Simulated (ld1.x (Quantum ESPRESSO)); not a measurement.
# A PAW potential for Pm, from input to tests

Task: generate the file, and judge it by its errors in other configurations, its logarithmic derivatives, its ghosts and its cutoff.

Method: ld1.x (Quantum ESPRESSO) 7.5, PBE, scalar-relativistic.

### 1 Settings

Typed settings, in words:

| Property | Result |
| --- | --- |
| element | promethium (Pm, Z = 61) |
| type | PAW |
| frozen core | [Kr] 4d10 |
| valence charge | 15 |
| reference configuration | 4f4 5s2 5p6 5d1 6s2 6p0 |
| partial waves | 5s (bound): rcut 1.80, rcutus 2.30 bohr; 6s (bound): rcut 1.80, rcutus 2.30 bohr; 5p (bound): rcut 2.30, rcutus 2.60 bohr; 6p (bound, empty): rcut 2.30, rcutus 2.60 bohr; 5d (bound): rcut 3.50, rcutus 3.85 bohr; 5d channel at 0.95 Ry: rcut 3.50, rcutus 3.85 bohr; 4f (bound): rcut 1.15, rcutus 1.45 bohr; 4f channel at -0.15 Ry: rcut 1.15, rcutus 1.45 bohr |
| local potential | all-electron potential smoothed inside 2.75 bohr (lloc = -1) |
| core correction | Bessel-smoothed model core inside 0.70 bohr |
| augmentation charge | PSQ, inside the norm-conserving radii |

The outer shells as boxes (Hund's rule for the drawing; the calculation is spin-unpolarised):

```
[Kr] core
4d [↑↓][↑↓][↑↓][↑↓][↑↓]
4f [↑ ][↑ ][↑ ][↑ ][  ][  ][  ]
5s [↑↓]
5p [↑↓][↑↓][↑↓]
5d [↑ ][  ][  ][  ][  ]
6s [↑↓]
6p [  ][  ][  ]
```

An earlier all-electron run gives the scale for the radii.

All-electron outer shells of the reference configuration (PBE, scalar-relativistic, ld1.x):

| shell | level (eV) | outermost node (bohr) | outermost maximum (bohr) |
| --- | --- | --- | --- |
| 4p | -243.54 | 0.31 | 0.58 |
| 4d | -129.31 | 0.29 | 0.60 |
| 5s | -45.21 | 0.70 | 1.27 |
| 5p | -25.34 | 0.75 | 1.44 |
| 4f | -7.48 | – | 0.62 |
| 6s | -3.93 | 1.70 | 3.54 |
| 5d | -2.84 | 0.85 | 2.04 |
| 6p | -1.34 | 2.03 | 4.72 |

### 2 Generating the potential

File Pm.in:

```
 &input
   title='Pm', zed=61., rel=1, dft='PBE', iswitch=3,
   config='[Xe] 4f4 5d1 6s2 6p0',
   nld=4, rlderiv=4.20, eminld=-5.0, emaxld=5.0, deld=0.02
 /
 &inputp
   pseudotype=3, lpaw=.true., tm=.true., lloc=-1, rcloc=2.75,
   nlcc=.true., new_core_ps=.true., rcore=0.70,
   which_augfun='PSQ', rmatch_augfun_nc=.true.,
   file_pseudopw='Pm.UPF', file_wfcaegen='ae.wfc', file_wfcncgen='nc.wfc', file_beta='beta', file_chi='chi', file_wfcusgen='us.wfc'
 /
8
5S  1  0   2.00   0.00  1.80  2.30  0.0
6S  2  0   2.00   0.00  1.80  2.30  0.0
5P  2  1   6.00   0.00  2.30  2.60  0.0
6P  3  1   0.00   0.00  2.30  2.60  0.0
5D  3  2   1.00   0.00  3.50  3.85  0.0
5D  3  2   0.00   0.95  3.50  3.85  0.0
4F  4  3   4.00   0.00  1.15  1.45  0.0
4F  4  3   0.00  -0.15  1.15  1.45  0.0
 &test
   configts(1)='4f4 5s2 5p6 5d1 6s2 6p0'
 /
```

Command:

```sh
$ ld1.x < Pm.in > Pm.out
```

What the program wrote to Pm.out (without the banner and most projector matrices):

```text
     Program LD1 v.7.5
     --------------------------- All-electron run ----------------------------

     Pm
     scalar relativistic calculation

     atomic number is 61.00
     dft =PBE   lsd =0 sic =0 latt =0  beta=0.20 tr2=1.0E-14
     Exchange-correlation= PBE
                           (   1   4   3   4   0   0   0)
     mesh =1259 r(mesh) = 100.89962 a.u. xmin = -7.00 dx = 0.01250
     1 Ry =  13.60569312 eV, c = 137.03599908

     n l     nl                  e(Ry)          e(Ha)          e(eV)
     1 0     1S 1( 2.00)     -3309.6858     -1654.8429    -45030.5689
     2 0     2S 1( 2.00)      -538.5223      -269.2612     -7326.9696
     2 1     2P 1( 6.00)      -480.9335      -240.4668     -6543.4337
     3 0     3S 1( 2.00)      -117.8768       -58.9384     -1603.7952
     3 1     3P 1( 6.00)       -99.7975       -49.8988     -1357.8145
     4 0     4S 1( 2.00)       -23.8430       -11.9215      -324.4004
     4 1     4P 1( 6.00)       -17.8998        -8.9499      -243.5397
     3 2     3D 1(10.00)       -75.0258       -37.5129     -1020.7784
     5 0     5S 1( 2.00)        -3.3230        -1.6615       -45.2122
     5 1     5P 1( 6.00)        -1.8628        -0.9314       -25.3450
     4 2     4D 1(10.00)        -9.5039        -4.7520      -129.3075
     4 3     4F 1( 4.00)        -0.5497        -0.2749        -7.4792
     5 2     5D 1( 1.00)        -0.2085        -0.1042        -2.8366
     6 0     6S 1( 2.00)        -0.2889        -0.1445        -3.9313
     6 1     6P 1( 0.00)        -0.0984        -0.0492        -1.3388

     final scf error:  4.2E-15 reached in  30 iterations

     Etot =  -20040.960291 Ry,  -10020.480145 Ha, -272671.155609 eV

     Ekin =   21377.385604 Ry,   10688.692802 Ha,  290854.148303 eV
     Encl =  -48704.951213 Ry,  -24352.475606 Ha, -662664.619770 eV
     Eh   =    7743.191005 Ry,    3871.595502 Ha,  105351.480604 eV
     Exc  =    -456.585687 Ry,    -228.292844 Ha,   -6212.164745 eV

     normalization and overlap integrals

     s(1S/1S) =  1.000000  <r> =   0.0232  <r2> =    0.0007  r(max) =   0.0148
     s(2S/2S) =  1.000000  <r> =   0.0990  <r2> =    0.0116  r(max) =   0.0843
     s(2P/2P) =  1.000000  <r> =   0.0871  <r2> =    0.0093  r(max) =   0.0673
     s(3S/3S) =  1.000000  <r> =   0.2605  <r2> =    0.0775  r(max) =   0.2379
     s(3P/3P) =  1.000000  <r> =   0.2588  <r2> =    0.0776  r(max) =   0.2350
     s(4S/4S) =  1.000000  <r> =   0.5920  <r2> =    0.3953  r(max) =   0.5497
     s(4P/4P) =  1.000000  <r> =   0.6263  <r2> =    0.4460  r(max) =   0.5779
     s(3D/3D) =  1.000000  <r> =   0.2363  <r2> =    0.0657  r(max) =   0.1924
     s(5S/5S) =  1.000000  <r> =   1.4168  <r2> =    2.2563  r(max) =   1.2701
     s(5P/5P) =  1.000000  <r> =   1.6501  <r2> =    3.0906  r(max) =   1.4393
     s(4D/4D) =  1.000000  <r> =   0.6848  <r2> =    0.5437  r(max) =   0.6000
     s(4F/4F) =  1.000000  <r> =   0.9598  <r2> =    1.2156  r(max) =   0.6229
     s(5D/5D) =  1.000000  <r> =   2.8725  <r2> =   10.1134  r(max) =   2.0424
     s(6S/6S) =  1.000000  <r> =   4.1569  <r2> =   19.6114  r(max) =   3.5400
     s(6P/6P) =  1.000000  <r> =   5.7685  <r2> =   38.3161  r(max) =   4.7191

     ------------------------ End of All-electron run ------------------------

     --------------------- Generating PAW atomic setup --------------------

      Generating local potential from pseudized AE potential:
      Matching radius rcloc =   2.7500

      Local pseudo, rcloc= 2.757 Estimated cut-off energy=     3.28 Ry

      Computing core charge for nlcc:

       r > 0.71 : true rho core
      Core charge pseudized with two Bessel functions
      Integrated core pseudo-charge :  25.62
      Wfc-us  5S rcutus= 2.314  Estimated cut-off energy=    10.38 Ry
      Wfc-us  6S rcutus= 2.314  Estimated cut-off energy=    20.92 Ry
      Wfc-us  5P rcutus= 2.622  Estimated cut-off energy=    12.46 Ry
      Wfc-us  6P rcutus= 2.622  Estimated cut-off energy=    23.02 Ry
      Wfc-us  5D rcutus= 3.816  Estimated cut-off energy=     8.01 Ry
      Wfc-us  5D rcutus= 3.816  Estimated cut-off energy=     7.14 Ry
      Wfc-us  4F rcutus= 1.439  Estimated cut-off energy=    76.68 Ry
      Wfc-us  4F rcutus= 1.439  Estimated cut-off energy=    81.38 Ry

     Required augmentation: PSQ   radius:    3.850000

     Q pseudized with Bessel functions
     Expected ecutrho=     425.1608 due to l1=  3   l2=  3

     Estimated PAW energy = -568.627354 Ryd

     The PAW screened D coefficients
     1.99499     1.31230     0.00000     0.00000     0.00000     0.00000
     0.00000     0.00000
     1.31230     0.53332     0.00000     0.00000     0.00000     0.00000
     0.00000     0.00000
     0.00000     0.00000    -0.61511     0.14552     0.00000     0.00000
     0.00000     0.00000
     0.00000     0.00000     0.14552    -0.03125     0.00000     0.00000
     0.00000     0.00000
     0.00000     0.00000     0.00000     0.00000    -0.16948    -0.01000
     0.00000     0.00000
     0.00000     0.00000     0.00000     0.00000    -0.01000     0.16200
     0.00000     0.00000
     0.00000     0.00000     0.00000     0.00000     0.00000     0.00000
    -4.32111    -2.23285
     0.00000     0.00000     0.00000     0.00000     0.00000     0.00000
    -2.23285    -1.16097

     The PAW descreened D coefficients (US)
    -1.26542    -0.46237     0.00000     0.00000     0.00000     0.00000
     0.00000     0.00000
    -0.46237    -0.65928     0.00000     0.00000     0.00000     0.00000
     0.00000     0.00000
     0.00000     0.00000     0.46395    -0.44915     0.00000     0.00000
     0.00000     0.00000
     0.00000     0.00000    -0.44915    -0.70671     0.00000     0.00000
     0.00000     0.00000
     0.00000     0.00000     0.00000     0.00000     1.40327     1.10158
     0.00000     0.00000
     0.00000     0.00000     0.00000     0.00000     1.10158     1.28127
     0.00000     0.00000
     0.00000     0.00000     0.00000     0.00000     0.00000     0.00000
    -0.80801    -0.23085
     0.00000     0.00000     0.00000     0.00000     0.00000     0.00000
    -0.23085    -0.01896

     ------------------- End of pseudopotential generation -------------------

     [... the all-electron block is printed once more ...]


     Computing logarithmic derivative in   4.19082
     Computing logarithmic derivative in   4.19082
     Computing the partial wave expansion
     R is outside the sphere for l=    0 j= 0.00
     R is outside the sphere for l=    0 j= 0.00
     R is outside the sphere for l=    1 j= 0.00
     R is outside the sphere for l=    1 j= 0.00
     R is outside the sphere for l=    2 j= 0.00
     R is outside the sphere for l=    2 j= 0.00
     R is outside the sphere for l=    3 j= 0.00
     R is outside the sphere for l=    3 j= 0.00

     ---------------------- Testing the pseudopotential ----------------------

     Pm
     scalar relativistic calculation

     atomic number is 61.00   valence charge is 15.00
     dft = SLA  PW   PBX  PBC   lsd =0 sic =0 latt =0  beta=0.20 tr2=1.0E-14
     mesh =1259 r(mesh) = 100.89962 xmin = -7.00 dx = 0.01250

     n l     nl             e AE (Ry)        e PS (Ry)    De AE-PS (Ry)
     4 3     4F   1( 4.00)       -0.54971       -0.54966       -0.00005
     1 0     5S   1( 2.00)       -3.32304       -3.32301       -0.00003
     2 1     5P   1( 6.00)       -1.86282       -1.86280       -0.00002
     3 2     5D   1( 1.00)       -0.20848       -0.20848       -0.00001
     2 0     6S   1( 2.00)       -0.28895       -0.28894       -0.00000
     3 1     6P   1( 0.00)       -0.09840       -0.09840       -0.00000

     eps = 4.9E-15  iter =  8

     Etot =  -20040.960291 Ry,  -10020.480145 Ha, -272671.155609 eV
     Etotps =  -568.627351 Ry,    -284.313675 Ha,   -7736.569233 eV

     Ekin =     259.320426 Ry,     129.660213 Ha,    3528.234139 eV
     Encl =    -490.986389 Ry,    -245.493195 Ha,   -6680.210139 eV
     Ehrt =     119.624451 Ry,      59.812225 Ha,    1627.573566 eV
     Ecxc =    -456.585838 Ry,    -228.292919 Ha,   -6212.166800 eV
     (Ecc =     -87.686239 Ry,     -43.843119 Ha,   -1193.032059 eV)

     ---------------------- End of pseudopotential test ----------------------
```

It took 1.6 s on 1 thread of Neoverse-V1, shared host. (Generation and the later configuration tests together.)

Partial waves on a coarse radial grid (AE all-electron, PS pseudo):

```csv
r (bohr),4f AE,4f PS,6p AE,6p PS
0.192,0.2843,0.0055,-0.0751,-0.0311
0.385,0.8150,0.0732,0.0795,-0.1150
0.578,1.0202,0.2685,0.0911,-0.2254
0.770,0.9862,0.5326,-0.0234,-0.3278
0.962,0.8659,0.7101,-0.1298,-0.3931
1.155,0.7313,0.7125,-0.1844,-0.4041
1.348,0.6075,0.6077,-0.1883,-0.3600
1.540,0.5010,0.5010,-0.1560,-0.2755
1.732,0.4116,0.4116,-0.1018,-0.1718
1.925,0.3375,0.3375,-0.0367,-0.0684
2.118,0.2769,0.2769,0.0315,0.0220
2.310,0.2280,0.2280,0.0977,0.0965
2.502,0.1882,0.1882,0.1596,0.1596
2.695,0.1558,0.1558,0.2161,0.2161
2.888,0.1294,0.1294,0.2663,0.2663
3.080,0.1081,0.1081,0.3099,0.3099
3.272,0.0906,0.0906,0.3474,0.3474
3.465,0.0761,0.0761,0.3791,0.3791
3.658,0.0641,0.0641,0.4051,0.4051
3.850,0.0542,0.0542,0.4256,0.4256
4.043,0.0459,0.0459,0.4412,0.4412
4.235,0.0389,0.0389,0.4521,0.4521
4.428,0.0330,0.0330,0.4590,0.4590
4.620,0.0281,0.0281,0.4621,0.4621
4.812,0.0239,0.0239,0.4621,0.4621
5.005,0.0204,0.0204,0.4592,0.4592
```

### 3 Testing the new file in other configurations

File Pm.test.in:

```
 &input
   title='Pm', zed=61., rel=1, dft='PBE', iswitch=2,
   config='[Xe] 4f4 5d1 6s2 6p0'
 /
 &test
   file_pseudo='Pm.UPF', nconf=8,
   configts(1)='4f4 5s2 5p6 5d1 6s2 6p0',
   configts(2)='4f5 5s2 5p6 5d0 6s2 6p0',
   configts(3)='4f5 5s2 5p6 5d0 6s1 6p0',
   configts(4)='4f5 5s2 5p6 5d0 6s0 6p0',
   configts(5)='4f5 5s2 5p6 5d0.5 6s1.5 6p0',
   configts(6)='4f5 5s2 5p6 5d0 6s1 6p1',
   configts(7)='4f4 5s2 5p6 5d0 6s0 6p0',
   configts(8)='4f3 5s2 5p6 5d0 6s0 6p0'
 /
```

Command:

```sh
$ ld1.x < Pm.test.in > Pm.test.out
```

Pm.test.out, the pseudopotential blocks:

```text
     ---------------------- Testing the pseudopotential ----------------------

     Pm
     scalar relativistic calculation

     atomic number is 61.00   valence charge is 15.00
     dft =SLA  PW   PBX  PBC   lsd =0 sic =0 latt =0  beta=0.20 tr2=1.0E-14
     mesh =1259 r(mesh) = 100.89962 xmin = -7.00 dx = 0.01250

     n l     nl             e AE (Ry)        e PS (Ry)    De AE-PS (Ry)
     4 3     4F   1( 4.00)       -0.54971       -0.54966       -0.00005
     1 0     5S   1( 2.00)       -3.32304       -3.32301       -0.00003
     2 1     5P   1( 6.00)       -1.86282       -1.86280       -0.00002
     3 2     5D   1( 1.00)       -0.20848       -0.20848       -0.00001
     2 0     6S   1( 2.00)       -0.28895       -0.28894       -0.00000
     3 1     6P   1( 0.00)       -0.09840       -0.09840       -0.00000

     eps = 5.0E-16  iter =  8

     Etot =  -20040.960291 Ry,  -10020.480145 Ha, -272671.155609 eV
     Etotps =  -568.627351 Ry,    -284.313675 Ha,   -7736.569235 eV

     Ekin =     259.320424 Ry,     129.660212 Ha,    3528.234116 eV
     Encl =    -490.986388 Ry,    -245.493194 Ha,   -6680.210118 eV
     Ehrt =     119.624451 Ry,      59.812225 Ha,    1627.573566 eV
     Ecxc =    -456.585838 Ry,    -228.292919 Ha,   -6212.166800 eV
     (Ecc =     -87.686239 Ry,     -43.843119 Ha,   -1193.032059 eV)

     ---------------------- End of pseudopotential test ----------------------
```

7 tests gave no usable energy difference (4f5 5s2 5p6 5d0 6s2 6p0; 4f5 5s2 5p6 5d0 6s1 6p0; 4f5 5s2 5p6 5d0 6s0 6p0; 4f5 5s2 5p6 5d0.5 6s1.5 6p0; others); the test run stopped with "negative rho".

### 4 Scattering by logarithmic derivatives

Taken from the files of the generation run. The phase is arctan(r·u′/u) with u = r·R, unwrapped, with energies in Ry. A pole is an energy at which the radial function vanishes at the test radius. The pseudo phase is shifted by a multiple of π to meet the all-electron one at the reference energy. Levels narrower than the energy grid can be missing from the poles. Left out: s, where the overlap operator is not positive , so their phases aren't trusted. The last column is the largest difference on the grid between −1 and +1 Ry.

```tsv
channel	radius (bohr)	reference (Ry)	poles AE	poles PS	window around the reference with phases within 0.05 rad (Ry)	largest difference near zero (rad)
p	4.19	-0.10	-1.85, 1.06, 4.73	-1.85, 0.96, 2.49	below 1.2	0.026
d	4.19	-0.21	-0.03, 2.34	-0.04, 2.22	below 2.7	0.003
f	4.19	-0.55	-0.55, 1.61, 4.34	-0.55, 1.62, 4.49	below 2.6	0.001
```

Phases (rad) along the scan:

```csv
E (Ry),p AE,p PS,d AE,d PS
-5.00,1.460,1.460,1.463,1.463
-4.48,1.453,1.453,1.457,1.457
-3.96,1.445,1.445,1.449,1.449
-3.44,1.434,1.434,1.440,1.440
-2.92,1.420,1.420,1.428,1.428
-2.40,1.400,1.400,1.413,1.413
-1.88,0.999,0.999,1.391,1.390
-1.36,-1.794,-1.795,1.355,1.354
-0.84,-1.881,-1.882,1.276,1.274
-0.32,-2.170,-2.170,0.440,0.437
0.20,-4.062,-4.068,-1.756,-1.758
0.72,-4.614,-4.629,-2.233,-2.235
1.24,-4.751,-4.807,-4.227,-4.231
1.76,-4.857,-6.754,-4.594,-4.604
2.28,-5.085,-7.807,-4.704,-4.725
2.80,-6.894,-7.903,-4.778,-4.838
3.32,-7.640,-7.981,-4.875,-5.267
3.84,-7.766,-8.115,-5.195,-7.534
4.36,-7.825,-8.694,-7.328,-7.746
4.88,-7.865,-10.485,-7.696,-7.812
```

### 5 Plane-wave convergence, by spherical Bessel functions

This step uses the generator's waves and projectors in a separate script. Basis: spherical Bessel functions vanishing at 20 bohr, q² up to the cutoff; potential fixed at the reference.

No cutoffs are read. The overlap operator is not positive in s (lowest eigenvalue -0.027), so the test is not defined there. The ghost test is not conclusive.

### 6 What came out

```
                                                quantity                        value
                                                 cutoffs               not determined
                                            bound ghosts               not determined
                                     configuration tests  no usable energy difference
largest phase difference near zero energy, channels read                    0.026 rad
         lowest eigenvalue of the overlap (Bessel basis)                   -0.027 (s)
               density cutoff estimated by the generator                       425 Ry
```

**Reading.** The overlap operator is not positive definite in s, so a plane-wave run would break down once the basis is large enough. The test run broke off, so later configurations gave nothing; no test gave an energy difference. No cutoffs are read. Ghosts could not be judged. Near zero energy the phases of the channels with partial waves that could be evaluated agree within 0.026 rad.
